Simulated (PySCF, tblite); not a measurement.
# C₄H₁₀GeSi: geometry, infrared bands and NMR shifts

Wanted: the infrared bands and NMR shifts of C₄H₁₀GeSi (`C#C[Si](C)(C)[GeH3]`), by calculation.

Computed with tblite 0.8.0 and PySCF 2.14.0, with density-fitted response routines of our own, on a single molecule in the gas phase. Atoms count from 0, in the outputs and in this text.

## Step 1: The starting structure

16 atoms, charge 0, multiplicity 1; geometry from: force field or distance geometry start.

Bonds of the start (Å): C0–C1 1.24, C1–Si2 1.80, Si2–C3 1.88, Si2–C4 1.88, Si2–Ge5 2.31, C0–H6 1.05, C3–H7 1.12, C3–H8 1.12, C3–H9 1.11, C4–H10 1.11, C4–H11 1.10, C4–H12 1.11, Ge5–H13 1.55, Ge5–H14 1.56, Ge5–H15 1.56.

## Step 2: Optimising the geometry with GFN2-xTB

Job settings and geometry (Å):

```
{"job": {"kind": "relax", "xc": "GFN2-xTB", "basis": "xTB"}, "charge": 0, "multiplicity": 1}
C      2.532900    -0.753100     1.611600
C      1.540600    -0.404300     0.948300
Si     0.101700     0.077900    -0.017800
C      0.231900     1.867300    -0.565100
C      0.090900    -0.945100    -1.598000
Ge    -1.874200    -0.384900     1.075400
H      3.372500    -1.028000     2.179400
H     -0.689700     2.091400    -1.151800
H      1.155400     1.980400    -1.179600
H      0.218200     2.568800     0.290400
H      1.157500    -1.229800    -1.744400
H     -0.447200    -1.885700    -1.433100
H     -0.331900    -0.364700    -2.444100
H     -2.667100    -1.419900     0.239600
H     -2.774000     0.864500     1.299300
H     -1.625100    -1.026000     2.478500
```

Command:

```sh
$ OMP_NUM_THREADS=1 python probes_run.py task.json out
```

One launch serves the whole session: the jobs run in the order shown.

**Question.** This job is followed by: GFN2-xTB harmonic vibrations, gas phase; GIAO PBE0/pcSseg-1 NMR shielding, non-relativistic, gas phase. What will the session give for the following? strongest single infrared mode (GFN2-xTB); zero-point energy (GFN2-xTB); 13C shifts against TMS (PBE0/pcSseg-1, means over atoms taken as alike); 1H shifts against TMS (PBE0/pcSseg-1, means over atoms taken as alike); 29Si shifts against TMS (PBE0/pcSseg-1); 73Ge shifts against GeMe4 (PBE0/pcSseg-1); surface potential, least and greatest.

As calculated:

| quantity | value |
| --- | --- |
| strongest single infrared mode (GFN2-xTB) | 800 cm⁻¹, 887 km/mol |
| zero-point energy (GFN2-xTB) | 71.6 kcal/mol |
| 13C shifts against TMS (PBE0/pcSseg-1, means over atoms taken as alike) | 105.0, 92.0, 2.3 ppm |
| 1H shifts against TMS (PBE0/pcSseg-1, means over atoms taken as alike) | 3.10, 2.05, 0.42 ppm |
| 29Si shifts against TMS (PBE0/pcSseg-1) | -36.2 ppm |
| 73Ge shifts against GeMe4 (PBE0/pcSseg-1) | -365 ppm |
| surface potential, least and greatest | -0.77 V and 1.39 V |

In words: Over 83 steps the energy fell by 0.468 eV; of the close pairs, Ge5–H15 changed most, 1.563 to 1.500 Å. No mode is imaginary among the 42: a minimum at this level. The strongest single mode, at 800 cm⁻¹, has its largest shares on H15, H13 and H14 (the list is cut at 3 atoms). Unscaled tight-binding wavenumbers are off by several per cent, some by more. Its intensities can rank the bands wrongly. At PBE0/pcSseg-1: The widest tensor belongs to C1: span 297 ppm, with a paramagnetic part of -166 ppm. Spin-orbit coupling is left out, which matters for shieldings and couplings at and beside the heavy atoms.

Wall time with 16 atoms in the input: PBE0/pcSseg-1 NMR shielding in PySCF, 70 s, on one thread of Arm Neoverse N1. The hosts were shared, so the times are rough.
